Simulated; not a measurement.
# Ta3Be2: one candidate structure, part 2 of 3

Aim: relax Ta3Be2 from this start, A-type sesquioxide type (P-3m1, No. 164), and see where it ends.

DFT PBE, scalar-relativistic, plane waves, PAW. Earlier steps stand in the parts before.

### Step 4. The relaxation

The input, input.yaml:

```yaml
crystal:
  lattice:
    - [4.1115896375, 0.0, 0.0]
    - [-2.0557948187, 3.560741076, 0.0]
    - [0.0, 0.0, 5.1762633234]
  atoms:
    - { symbol: Ta, position: [0.0, 0.0, 0.0] }
    - { symbol: Ta, position: [0.3333333333, 0.6666666667, 0.6547149723] }
    - { symbol: Ta, position: [0.6666666667, 0.3333333333, 0.3452850277] }
    - { symbol: Be, position: [0.3333333333, 0.6666666667, 0.1661595375] }
    - { symbol: Be, position: [0.6666666667, 0.3333333333, 0.8338404625] }
basis:
  ecutwfc: 420
kpoints:
  mp_grid: { grid: [12, 12, 8] }
hamiltonian:
  xc: pbe
scf:
  occupations: { method: gaussian, width: 0.1 }
output:
  forces: true
  stress: true
  eigenvalues: true
relax:
  adjacent_minimum: "off"
  f_tol: 0.01
  max_steps: 80
  cell: { stress_tol: 0.05 }
```

Run with:

```console
dft run input.yaml --threads 1 --pin off --max-ram 2560MiB --backend cpu --events-out ev --progress --plain --runs-dir out
```

Standard output:

```text
Warning: RAYON_NUM_THREADS=1 ignored (pool sized by the plan → 1); use --threads N
Engine: dft, aarch64-unknown-linux-gnu
Pseudopotentials: kind: paw
Pseudopotential: Ta, paw, valence charge 13, recommended cutoff 420 eV (normal), Ta.paw
Pseudopotential: Be, paw, valence charge 2, recommended cutoff 420 eV (normal), Be.paw
Functional definition: PBE
  parameter kappa = 0.804
  parameter beta = 0.06672455060314922
  exchange = pbe_x(kappa = kappa, mu = beta*pi^2/3)
  correlation = pbe_c(beta = beta)
Crystal: 5 atoms, lattice volume = 75.782 Å³
Basis set: ecut = 420 eV, 1457 PW (Γ), exchange–correlation on 60×60×72 points (8 copies of the dense FFT grid, shifted against one another)
Bands: 27, of which v1, the nominal top of the filled ones, is band 22 counted from 1 (21 counted from 0)
Symmetry: 12 space group operations
Space group: P-3m1 (ITA 164), of the structure as read, at distance tolerance 4.2e-5 Å
k-points: 131 of 1152
Non-local potential: Ta, projectors of the file, l = 0: 3, l = 1: 2, l = 2: 2, l = 3: 1
Non-local potential: Be, projectors of the file, l = 0: 2, l = 1: 2, l = 2: 1
PAW form: soft (Blöchl's): semilocal exchange-correlation on the pseudo side does not see the compensation charge
PAW one-centre angular grid: Ta, 590 points (default); XC on 64 Gauss nodes
PAW one-centre angular grid: Be, 110 points (default); XC on 64 Gauss nodes
Initial density: superposition of atomic densities (neutral atoms: chi_scale 0, normalization atom), corrected by the library's trained network
Initial wavefunctions: pseudopotential atomic-orbital guess
Functional: x = pbe(κ = 0.804, μ = 0.2195149727645171), c = pbe(β = 0.06672455060314922)
SCF iter   1: F=—  HF=-29980.935825 eV  |F-HF|=—  |Δ(HF+E_count)|=         —  Δρ=7.92e-3  dr2=1.82e-1  ethr=1.77e-3  ⟨swp⟩=5.6  Hψ=15606  notcnv=0
preconditioner: auto → Kerker (q_TF=auto, 2.482 Å⁻¹)  [metal: Δε(μ)=0.009 eV  Ē_g=4.377 eV  σ=0.100 eV  W_gap=0.05  n_scr=22 (ndim 8)  ℏωp=18.6 eV  f_vac=0.000  D(μ)=3.88/eV (n_scr^D=34)]
SCF iter   2: F=—  HF=-29980.915941 eV  |F-HF|=—  |Δ(HF+E_count)|=   1.99e-2  Δρ=2.73e-3  dr2=1.01e-2  ethr=4.24e-4  ⟨swp⟩=1.0  Hψ=4588  notcnv=0  defer=2
SCF iter   3: F=—  HF=-29980.914548 eV  |F-HF|=—  |Δ(HF+E_count)|=   1.39e-3  Δρ=1.49e-3  dr2=3.63e-3  ethr=2.35e-5  ⟨swp⟩=1.1  Hψ=3495  notcnv=0  defer=2
SCF iter   4: F=—  HF=-29980.913827 eV  |F-HF|=—  |Δ(HF+E_count)|=   7.21e-4  Δρ=2.34e-4  dr2=6.87e-5  ethr=8.45e-6  ⟨swp⟩=2.0  Hψ=4603  notcnv=0  defer=2
SCF iter   5: F=—  HF=-29980.913862 eV  |F-HF|=—  |Δ(HF+E_count)|=   3.54e-5  Δρ=7.04e-5  dr2=1.17e-5  ethr=1.60e-7  ⟨swp⟩=2.0  Hψ=4712  notcnv=0  defer=2
SCF iter   6: F=—  HF=-29980.913861 eV  |F-HF|=—  |Δ(HF+E_count)|=   1.43e-6  Δρ=1.34e-5  dr2=2.60e-7  ethr=2.72e-8  ⟨swp⟩=2.0  Hψ=4214  notcnv=0  defer=2
SCF iter   7: F=-29980.913861 eV  HF=-29980.913861 eV  |F-HF|=1.36e-8  |Δ(HF+E_count)|=   4.36e-8  Δρ=4.21e-6  dr2=2.78e-8  ethr=2.33e-10  ⟨swp⟩=8.0  Hψ=14043  notcnv=0
SCF 1 converged in 7 iterations: F = -29980.913861 eV  dr2 = 2.78e-8
relax step   1: F+E_penalty+E_count = -29980.91386063 eV  Δ(F+E_penalty+E_count) = +0.000e0 eV  max|allowed force component| = 9.875e-2 eV/Å  Δτ_max = 0.0000 Å  P = -0.095 GPa  Ω = 75.782 Å³  (7 SCF iters, dr2 threshold 1.00e-7 eV, accepted)
Crystal: 5 atoms, lattice volume = 75.640 Å³
Initial density: handed on by an earlier stage of this run
Initial wavefunctions: those handed on with the density
iter 1 solved again at ethr=4.54e-5 eV; its pass at ethr=3.10e-3 eV (dr2=1.95e-2 eV) is discarded
SCF iter   1: F=—  HF=-29980.915676 eV  |F-HF|=—  |Δ(HF+E_count)|=         —  Δρ=2.79e-3  dr2=1.93e-2  ethr=4.54e-5  ⟨swp⟩=1.1  Hψ=15880  notcnv=0
preconditioner: auto → Kerker (q_TF=auto, 2.483 Å⁻¹)  [metal: Δε(μ)=0.003 eV  Ē_g=4.376 eV  σ=0.100 eV  W_gap=0.02  n_scr=22 (ndim 8)  ℏωp=18.6 eV  f_vac=0.000  D(μ)=3.88/eV (n_scr^D=34)]
SCF iter   2: F=—  HF=-29980.913601 eV  |F-HF|=—  |Δ(HF+E_count)|=   2.07e-3  Δρ=8.44e-4  dr2=5.37e-4  ethr=4.49e-5  ⟨swp⟩=2.0  Hψ=3935  notcnv=0
SCF iter   3: F=—  HF=-29980.913526 eV  |F-HF|=—  |Δ(HF+E_count)|=   7.57e-5  Δρ=4.57e-4  dr2=2.03e-4  ethr=1.25e-6  ⟨swp⟩=2.0  Hψ=4138  notcnv=0
SCF iter   4: F=—  HF=-29980.913528 eV  |F-HF|=—  |Δ(HF+E_count)|=   2.27e-6  Δρ=5.26e-5  dr2=2.41e-6  ethr=4.72e-7  ⟨swp⟩=2.0  Hψ=4662  notcnv=0
SCF iter   5: F=-29980.913527 eV  HF=-29980.913528 eV  |F-HF|=2.62e-7  |Δ(HF+E_count)|=   5.77e-7  Δρ=1.25e-5  dr2=3.05e-7  ethr=1.16e-9  ⟨swp⟩=7.1  Hψ=16691  notcnv=0
SCF 2 converged in 5 iterations: F = -29980.913527 eV  dr2 = 3.05e-7
relax step   2: F+E_penalty+E_count = -29980.91352725 eV  Δ(F+E_penalty+E_count) = +3.334e-4 eV  max|allowed force component| = 1.743e-1 eV/Å  Δτ_max = 0.0138 Å  P = +0.197 GPa  Ω = 75.640 Å³  energy of the carried Pulay correction = +4.381e-5 eV  (5 SCF iters, dr2 threshold 5.00e-7 eV, rejected (line search))
Crystal: 5 atoms, lattice volume = 75.744 Å³
iter 1 solved again at ethr=2.13e-5 eV; its pass at ethr=3.10e-3 eV (dr2=9.16e-3 eV) is discarded
SCF iter   1: F=—  HF=-29980.915755 eV  |F-HF|=—  |Δ(HF+E_count)|=         —  Δρ=1.91e-3  dr2=9.00e-3  ethr=2.13e-5  ⟨swp⟩=1.1  Hψ=15647  notcnv=0
preconditioner: auto → Kerker (q_TF=auto, 2.483 Å⁻¹)  [metal: Δε(μ)=0.002 eV  Ē_g=4.370 eV  σ=0.100 eV  W_gap=0.01  n_scr=22 (ndim 8)  ℏωp=18.6 eV  f_vac=0.000  D(μ)=4.23/eV (n_scr^D=40)]
SCF iter   2: F=—  HF=-29980.914795 eV  |F-HF|=—  |Δ(HF+E_count)|=   9.60e-4  Δρ=5.73e-4  dr2=2.32e-4  ethr=2.09e-5  ⟨swp⟩=2.0  Hψ=3943  notcnv=0
SCF iter   3: F=—  HF=-29980.914762 eV  |F-HF|=—  |Δ(HF+E_count)|=   3.29e-5  Δρ=3.13e-4  dr2=9.42e-5  ethr=5.40e-7  ⟨swp⟩=2.2  Hψ=4279  notcnv=0
SCF iter   4: F=—  HF=-29980.914790 eV  |F-HF|=—  |Δ(HF+E_count)|=   2.71e-5  Δρ=3.53e-5  dr2=1.11e-6  ethr=2.19e-7  ⟨swp⟩=2.0  Hψ=4666  notcnv=0
SCF iter   5: F=—  HF=-29980.914788 eV  |F-HF|=—  |Δ(HF+E_count)|=   1.54e-6  Δρ=8.16e-6  dr2=1.32e-7  ethr=2.57e-9  ⟨swp⟩=2.0  Hψ=4815  notcnv=0
SCF iter   6: F=—  HF=-29980.914788 eV  |F-HF|=—  |Δ(HF+E_count)|=   1.57e-8  Δρ=1.41e-6  dr2=2.42e-9  ethr=3.07e-10  ⟨swp⟩=2.0  Hψ=4132  notcnv=0
SCF iter   7: F=—  HF=-29980.914788 eV  |F-HF|=—  |Δ(HF+E_count)|=  6.00e-10  Δρ=3.78e-7  dr2=2.33e-10  ethr=5.62e-12  ⟨swp⟩=2.0  Hψ=4787  notcnv=0
SCF iter   8: F=-29980.914788 eV  HF=-29980.914788 eV  |F-HF|=3.64e-12  |Δ(HF+E_count)|=  4.00e-11  Δρ=1.08e-7  dr2=1.75e-11  ethr=1.00e-12  ⟨swp⟩=4.6  Hψ=11909  notcnv=0
SCF 3 converged in 8 iterations: F = -29980.914788 eV  dr2 = 1.75e-11
relax step   3: F+E_penalty+E_count = -29980.91478802 eV  Δ(F+E_penalty+E_count) = -9.274e-4 eV  max|allowed force component| = 1.661e-2 eV/Å  Δτ_max = 0.0041 Å  P = -0.018 GPa  Ω = 75.744 Å³  energy of the carried Pulay correction = +1.172e-5 eV  (8 SCF iters, accepted)
Crystal: 5 atoms, lattice volume = 75.761 Å³
iter 1 solved again at ethr=3.10e-7 eV; its pass at ethr=3.10e-3 eV (dr2=1.33e-4 eV) is discarded
SCF iter   1: F=—  HF=-29980.915267 eV  |F-HF|=—  |Δ(HF+E_count)|=         —  Δρ=4.46e-4  dr2=8.99e-5  ethr=3.10e-7  ⟨swp⟩=3.2  Hψ=20479  notcnv=0
preconditioner: auto → Kerker (q_TF=auto, 2.483 Å⁻¹)  [metal: Δε(μ)=0.009 eV  Ē_g=4.370 eV  σ=0.100 eV  W_gap=0.05  n_scr=22 (ndim 8)  ℏωp=18.6 eV  f_vac=0.000  D(μ)=4.02/eV (n_scr^D=40)]
SCF iter   2: F=—  HF=-29980.915301 eV  |F-HF|=—  |Δ(HF+E_count)|=   3.42e-5  Δρ=2.67e-4  dr2=2.88e-5  ethr=2.09e-7  ⟨swp⟩=1.0  Hψ=3537  notcnv=0
SCF iter   3: F=—  HF=-29980.915301 eV  |F-HF|=—  |Δ(HF+E_count)|=   6.09e-7  Δρ=5.96e-5  dr2=6.10e-6  ethr=6.69e-8  ⟨swp⟩=2.2  Hψ=4617  notcnv=0
SCF iter   4: F=-29980.915301 eV  HF=-29980.915301 eV  |F-HF|=1.18e-8  |Δ(HF+E_count)|=   5.91e-7  Δρ=1.44e-5  dr2=6.93e-8  ethr=7.37e-10  ⟨swp⟩=4.3  Hψ=14640  notcnv=0
SCF 4 converged in 4 iterations: F = -29980.915301 eV  dr2 = 6.93e-8
relax step   4: F+E_penalty+E_count = -29980.91530084 eV  Δ(F+E_penalty+E_count) = -5.128e-4 eV  max|allowed force component| = 2.016e-2 eV/Å  Δτ_max = 0.0005 Å  P = -0.044 GPa  Ω = 75.761 Å³  energy of the carried Pulay correction = +6.389e-6 eV  (4 SCF iters, dr2 threshold 3.17e-7 eV, accepted)
Crystal: 5 atoms, lattice volume = 75.702 Å³
Basis set: ecut = 420 eV, 1445 PW (Γ), exchange–correlation on 60×60×72 points (8 copies of the dense FFT grid, shifted against one another)
iter 1 solved again at ethr=6.37e-7 eV; its pass at ethr=3.10e-3 eV (dr2=2.74e-4 eV) is discarded
SCF iter   1: F=—  HF=-29980.915537 eV  |F-HF|=—  |Δ(HF+E_count)|=         —  Δρ=5.15e-4  dr2=2.16e-4  ethr=6.37e-7  ⟨swp⟩=2.9  Hψ=19689  notcnv=0
preconditioner: auto → Kerker (q_TF=auto, 2.483 Å⁻¹)  [metal: Δε(μ)=0.012 eV  Ē_g=4.372 eV  σ=0.100 eV  W_gap=0.07  n_scr=22 (ndim 8)  ℏωp=18.6 eV  f_vac=0.000  D(μ)=3.89/eV (n_scr^D=40)]
SCF iter   2: F=—  HF=-29980.915520 eV  |F-HF|=—  |Δ(HF+E_count)|=   1.74e-5  Δρ=2.90e-4  dr2=4.22e-5  ethr=5.02e-7  ⟨swp⟩=1.8  Hψ=3765  notcnv=0
SCF iter   3: F=—  HF=-29980.915547 eV  |F-HF|=—  |Δ(HF+E_count)|=   2.76e-5  Δρ=1.25e-4  dr2=1.21e-5  ethr=9.81e-8  ⟨swp⟩=1.5  Hψ=3831  notcnv=0
SCF iter   4: F=—  HF=-29980.915546 eV  |F-HF|=—  |Δ(HF+E_count)|=   1.02e-6  Δρ=1.47e-5  dr2=2.97e-7  ethr=2.81e-8  ⟨swp⟩=2.0  Hψ=4470  notcnv=0
SCF iter   5: F=-29980.915546 eV  HF=-29980.915546 eV  |F-HF|=8.47e-9  |Δ(HF+E_count)|=   3.29e-8  Δρ=3.07e-6  dr2=1.29e-8  ethr=3.00e-10  ⟨swp⟩=5.1  Hψ=13216  notcnv=0
SCF 5 converged in 5 iterations: F = -29980.915546 eV  dr2 = 1.29e-8
relax step   5: F+E_penalty+E_count = -29980.91554631 eV  Δ(F+E_penalty+E_count) = -2.455e-4 eV  max|allowed force component| = 3.386e-3 eV/Å  Δτ_max = 0.0022 Å  P = +0.078 GPa  Ω = 75.702 Å³  energy of the carried Pulay correction = +2.465e-5 eV  (5 SCF iters, dr2 threshold 1.29e-7 eV, accepted)
Crystal: 5 atoms, lattice volume = 75.773 Å³
iter 1 solved again at ethr=4.70e-8 eV; its pass at ethr=3.10e-3 eV (dr2=2.02e-5 eV) is discarded
SCF iter   1: F=—  HF=-29980.915494 eV  |F-HF|=—  |Δ(HF+E_count)|=         —  Δρ=1.02e-4  dr2=1.96e-5  ethr=4.70e-8  ⟨swp⟩=2.0  Hψ=18539  notcnv=0
preconditioner: auto → Kerker (q_TF=auto, 2.482 Å⁻¹)  [metal: Δε(μ)=0.013 eV  Ē_g=4.368 eV  σ=0.100 eV  W_gap=0.07  n_scr=22 (ndim 8)  ℏωp=18.6 eV  f_vac=0.000  D(μ)=3.89/eV (n_scr^D=40)]
SCF iter   2: F=—  HF=-29980.915526 eV  |F-HF|=—  |Δ(HF+E_count)|=   3.13e-5  Δρ=4.89e-5  dr2=3.33e-6  ethr=4.56e-8  ⟨swp⟩=1.9  Hψ=3969  notcnv=0
SCF iter   3: F=—  HF=-29980.915522 eV  |F-HF|=—  |Δ(HF+E_count)|=   3.52e-6  Δρ=2.07e-5  dr2=9.14e-7  ethr=7.76e-9  ⟨swp⟩=2.0  Hψ=4527  notcnv=0
SCF iter   4: F=—  HF=-29980.915522 eV  |F-HF|=—  |Δ(HF+E_count)|=   1.86e-7  Δρ=5.79e-6  dr2=5.63e-8  ethr=2.12e-9  ⟨swp⟩=2.0  Hψ=4541  notcnv=0
SCF iter   5: F=-29980.915522 eV  HF=-29980.915522 eV  |F-HF|=1.24e-9  |Δ(HF+E_count)|=   1.78e-8  Δρ=1.71e-6  dr2=3.44e-9  ethr=3.54e-11  ⟨swp⟩=4.9  Hψ=11495  notcnv=0
SCF 6 converged in 5 iterations: F = -29980.915522 eV  dr2 = 3.44e-9
relax step   6: F+E_penalty+E_count = -29980.91552188 eV  Δ(F+E_penalty+E_count) = +2.443e-5 eV  max|allowed force component| = 3.972e-3 eV/Å  Δτ_max = 0.0005 Å  P = -0.077 GPa  Ω = 75.773 Å³  energy of the carried Pulay correction = +2.659e-6 eV  (5 SCF iters, dr2 threshold 1.52e-8 eV, rejected (line search))
Crystal: 5 atoms, lattice volume = 75.740 Å³
iter 1 solved again at ethr=1.15e-8 eV; its pass at ethr=3.10e-3 eV (dr2=4.97e-6 eV) is discarded
SCF iter   1: F=—  HF=-29980.915516 eV  |F-HF|=—  |Δ(HF+E_count)|=         —  Δρ=7.07e-5  dr2=4.94e-6  ethr=1.15e-8  ⟨swp⟩=2.0  Hψ=18518  notcnv=0
preconditioner: auto → Kerker (q_TF=auto, 2.483 Å⁻¹)  [metal: Δε(μ)=0.004 eV  Ē_g=4.370 eV  σ=0.100 eV  W_gap=0.02  n_scr=22 (ndim 8)  ℏωp=18.6 eV  f_vac=0.000  D(μ)=3.90/eV (n_scr^D=40)]
SCF iter   2: F=—  HF=-29980.915545 eV  |F-HF|=—  |Δ(HF+E_count)|=   2.95e-5  Δρ=4.04e-5  dr2=1.63e-6  ethr=1.15e-8  ⟨swp⟩=1.2  Hψ=3576  notcnv=0
SCF iter   3: F=—  HF=-29980.915544 eV  |F-HF|=—  |Δ(HF+E_count)|=   1.01e-6  Δρ=1.06e-5  dr2=1.99e-7  ethr=3.78e-9  ⟨swp⟩=2.0  Hψ=4739  notcnv=0
SCF iter   4: F=—  HF=-29980.915544 eV  |F-HF|=—  |Δ(HF+E_count)|=   3.59e-8  Δρ=3.25e-6  dr2=1.33e-8  ethr=4.64e-10  ⟨swp⟩=2.0  Hψ=4511  notcnv=0
SCF iter   5: F=—  HF=-29980.915544 eV  |F-HF|=—  |Δ(HF+E_count)|=   3.53e-9  Δρ=9.90e-7  dr2=1.51e-9  ethr=3.09e-11  ⟨swp⟩=2.0  Hψ=4656  notcnv=0
SCF iter   6: F=—  HF=-29980.915544 eV  |F-HF|=—  |Δ(HF+E_count)|=  2.36e-10  Δρ=2.40e-7  dr2=8.76e-11  ethr=3.51e-12  ⟨swp⟩=2.0  Hψ=4535  notcnv=0
SCF iter   7: F=-29980.915544 eV  HF=-29980.915544 eV  |F-HF|=3.64e-12  |Δ(HF+E_count)|=  7.28e-12  Δρ=5.21e-8  dr2=5.19e-12  ethr=1.00e-12  ⟨swp⟩=4.1  Hψ=11027  notcnv=0
SCF 7 converged in 7 iterations: F = -29980.915544 eV  dr2 = 5.19e-12
relax step   7: F+E_penalty+E_count = -29980.91554401 eV  Δ(F+E_penalty+E_count) = +2.303e-6 eV  max|allowed force component| = 1.349e-3 eV/Å  Δτ_max = 0.0004 Å  P = -0.002 GPa  Ω = 75.740 Å³  energy of the carried Pulay correction = +1.284e-5 eV  (7 SCF iters, accepted)
Initial wavefunctions: pseudopotential atomic-orbital guess (no wavefunctions were taken with the density)
iter 1 solved again at ethr=1.36e-7 eV; its pass at ethr=3.10e-3 eV (dr2=5.85e-5 eV) is discarded
SCF iter   1: F=—  HF=-29980.915516 eV  |F-HF|=—  |Δ(HF+E_count)|=         —  Δρ=1.31e-5  dr2=1.37e-8  ethr=1.36e-7  ⟨swp⟩=3.1  Hψ=25134  notcnv=0
eigensolver tolerance schedule: the retry pair's looser diagonalisation over-reported the residual by 4266.63 of it (diagonalisation noise at 0.23 of the residual, at the tolerance the schedule requests for it); recorded, not acted on — ethr = c·dr2/N_el stays at c = 1.0e-1
preconditioner: auto → Kerker (q_TF=auto, 2.483 Å⁻¹)  [metal: Δε(μ)=0.012 eV  Ē_g=4.370 eV  σ=0.100 eV  W_gap=0.07  n_scr=22 (ndim 8)  ℏωp=18.6 eV  f_vac=0.000  D(μ)=3.90/eV (n_scr^D=40)]
SCF iter   2: F=—  HF=-29980.915547 eV  |F-HF|=—  |Δ(HF+E_count)|=   3.12e-5  Δρ=6.90e-6  dr2=3.69e-9  ethr=3.19e-11  ⟨swp⟩=3.0  Hψ=7464  notcnv=0
SCF iter   3: F=—  HF=-29980.915547 eV  |F-HF|=—  |Δ(HF+E_count)|=   9.13e-9  Δρ=1.84e-6  dr2=2.46e-10  ethr=8.58e-12  ⟨swp⟩=2.2  Hψ=5161  notcnv=0
SCF iter   4: F=-29980.915547 eV  HF=-29980.915547 eV  |F-HF|=7.28e-12  |Δ(HF+E_count)|=  7.97e-10  Δρ=1.22e-7  dr2=8.02e-12  ethr=1.00e-12  ⟨swp⟩=5.7  Hψ=13631  notcnv=0
SCF 8 converged in 4 iterations: F = -29980.915547 eV  dr2 = 8.02e-12
relax step   8: F+E_penalty+E_count = -29980.91554733 eV  Δ(F+E_penalty+E_count) = -3.318e-6 eV  max|allowed force component| = 1.327e-3 eV/Å  Δτ_max = 0.0000 Å  P = -0.002 GPa  Ω = 75.740 Å³  stress off target by 3.64e-3 GPa  SCF on the basis re-selected at this cell (its energy is not comparable with the rows above)  (4 SCF iters)
basis re-selected at this cell: Δ(F+E_penalty+E_count) = -3.318e-6 eV, ΔP = -0.000 GPa vs the last step (what re-selecting the basis moved, of the pressure what is left beyond the Pulay correction that the steps carried, after the strain that the cell walked since its last selection, with what the two solves' SCF thresholds leave and, on support functions, any second-order correction that the steps lacked; it is no measure of the basis error at this ecutwfc). This SCF's stress stands 3.64e-3 GPa from its target on what of the cell is left free (relax.cell.stress_tol is 5.00e-2 GPa) and its largest allowed force component is 1.33e-3 eV/Å (relax.f_tol is 1.00e-2 eV/Å): within both
SCF converged after 4 iterations
Free energy (F): -29980.915547 eV
Harris-Foulkes:  -29980.915547 eV  (|F-HF|=7.28e-12)
Internal energy: -29980.896046 eV  (E = F + TS)
E sigma→0 (E₀):  -29980.905796 eV
Entropy (-TS):   -0.019502 eV (-3.900 meV/atom)
Fermi energy:    14.931928 eV
--- Per-component energies (eV) ---
  E_band       = -434.300622
  E_kinetic    = 1135.785281
  E_local      = -2136.913334  (includes V_loc(G=0)·N_el)
  E_nonlocal   = 53.685538
  E_hartree    = 752.827816
  E_xc         = -692.950766
  E_vxc        = -651.040811  (∫ρ·V_xc dr)
  E_paw        = -25308.875262  (= ΣΔE_a)
  E_vpaw       = -341.473262  (= ΣTr[D̂ρ^β])
  E_aug_tail   = 0.000436  (compensation charges beyond the density's cutoff)
  E_ewald      = -3784.455755
  E_smearing   = -0.019502  (= −TS)
  E_closure    = 0.000000  (closes the sum)
  Σ components = -29980.915547   (vs F -29980.915547, Δ=0.00e0)
--- Forces (eV/Å), atoms counted from 1 ---
  atom   1  Ta     0.00000000     0.00000000     0.00000000
  atom   2  Ta    -0.00000000     0.00000000     0.00045396
  atom   3  Ta     0.00000000    -0.00000000    -0.00045396
  atom   4  Be    -0.00000000     0.00000000    -0.00132746
  atom   5  Be     0.00000000    -0.00000000     0.00132746
  max |Σ_I F_I| component: 4.63e-18 eV/Å
--- Stress (GPa, compression-positive) ---
       -0.000769       0.000000      -0.000000
        0.000000      -0.000769       0.000000
       -0.000000       0.000000      -0.003636
  P = ⅓ Tr σ = -0.0017 GPa (-0.017 kbar)
--- Band table (eV; the first three rows and the last of 131) ---
  k-point 0: bands = ["-52.9537", "-52.7105", "-52.6392", "-19.5568", "-19.5071", "-19.5071", "-19.3700", "-19.3700", "-19.3598", "-19.0112", "-18.9914", "-18.9914", "6.3013", "10.9529", "11.0180", "11.9196", "11.9196", "12.4498", "12.4498", "13.1414", "13.1414", "16.5786", "17.1501", "17.3471", "17.3471", "17.3854", "17.3854"]
  k-point 1: bands = ["-52.9535", "-52.7112", "-52.6387", "-19.5626", "-19.5182", "-19.5182", "-19.3528", "-19.3528", "-19.3451", "-19.0205", "-18.9976", "-18.9976", "6.4136", "10.5885", "11.1470", "11.7239", "11.7239", "12.5133", "12.5133", "13.3996", "13.3996", "15.9730", "16.5259", "16.5259", "18.1802", "18.3642", "18.3642"]
  k-point 2: bands = ["-52.9531", "-52.7128", "-52.6375", "-19.5745", "-19.5386", "-19.5386", "-19.3160", "-19.3160", "-19.3084", "-19.0458", "-19.0141", "-19.0141", "6.7406", "9.9120", "11.2019", "11.4107", "11.4107", "12.6995", "12.6995", "13.7811", "13.7811", "15.6943", "16.0387", "16.0387", "17.9749", "18.4663", "18.4663"]
  k-point 130: bands = ["-52.9487", "-52.6767", "-52.6767", "-19.6865", "-19.6779", "-19.6779", "-19.2417", "-19.2375", "-19.2375", "-19.0006", "-19.0006", "-18.9955", "10.6704", "10.6704", "10.7332", "11.0976", "11.0976", "13.0199", "13.7915", "13.7915", "14.4374", "14.4759", "14.4759", "15.0173", "16.6615", "17.2449", "17.2449"]
--- Relaxed structure (7 steps of the walk, 5 accepted, 1 SCFs on fresh bases) ---
  F+E_penalty+E_count = -29980.91554733 eV   max|allowed force component| = 1.327e-3 eV/Å   (the final SCF, on the basis selected at the relaxed cell)
  cell:  # Å, volume = 75.7403 Å³
    - [4.126419775267342, -2.8971647737896865e-11, -1.6267697546273772e-18]
    - [-2.063209887608581, 3.573584352074479, 1.0845131697486531e-18]
    - [-2.048012899851742e-18, 3.941402663550614e-19, 5.136292402947203]
  atoms:
    - { symbol: Ta, position: [-4.0180985569931347e-35, -1.9663204005271303e-35, 1.5709240016599743e-21] }
    - { symbol: Ta, position: [0.3333333333333333, 0.6666666666666667, 0.6537835641502543] }
    - { symbol: Ta, position: [0.6666666666666666, 0.3333333333333334, 0.34621643584974576] }
    - { symbol: Be, position: [0.3333333333333333, 0.6666666666666667, 0.1658202965715151] }
    - { symbol: Be, position: [0.6666666666666666, 0.3333333333333334, 0.8341797034284848] }
```

It took 1.8 min on 1 thread of Arm Neoverse V1, shared host; peak memory 0.49 GiB.

Relaxation path:

| step | E - E(step 1) (eV/cell) | largest force component (eV/Å) | pressure (GPa) | volume (Å³) |
| --- | --- | --- | --- | --- |
| 1 | 0.0000 | 0.0988 | -0.09 | 75.78 |
| 2 | 0.0003 | 0.1743 | 0.20 | 75.64 |
| 3 | -0.0009 | 0.0166 | -0.02 | 75.74 |
| 4 | -0.0014 | 0.0202 | -0.04 | 75.76 |
| 5 | -0.0017 | 0.0034 | 0.08 | 75.70 |
| 6 | -0.0017 | 0.0040 | -0.08 | 75.77 |
| 7 | -0.0017 | 0.0013 | 0.00 | 75.74 |
| 8 | -0.0017 | 0.0013 | 0.00 | 75.74 |

Step 1 is the start. Step 8 repeats the geometry before it on a plane-wave basis chosen anew for that cell, so its energy need not be comparable with the rows above. Steps 2, 6 were tried and not accepted.

|  | before | after | change |
| --- | --- | --- | --- |
| a (Å) | 4.112 | 4.126 | +0.4 % |
| b (Å) | 4.112 | 4.126 | +0.4 % |
| c (Å) | 5.176 | 5.136 | -0.8 % |
| volume (Å³/atom) | 15.16 | 15.15 | -0.1 % |
| shortest distance (Å) | 2.525 | 2.506 | -0.7 % |
| space group (0.01 Å) | P-3m1 | P-3m1 | same |

The run keeps the 12 symmetry operations of the start, so it could not have lowered the symmetry.

(Continued in part 3 of 3.)
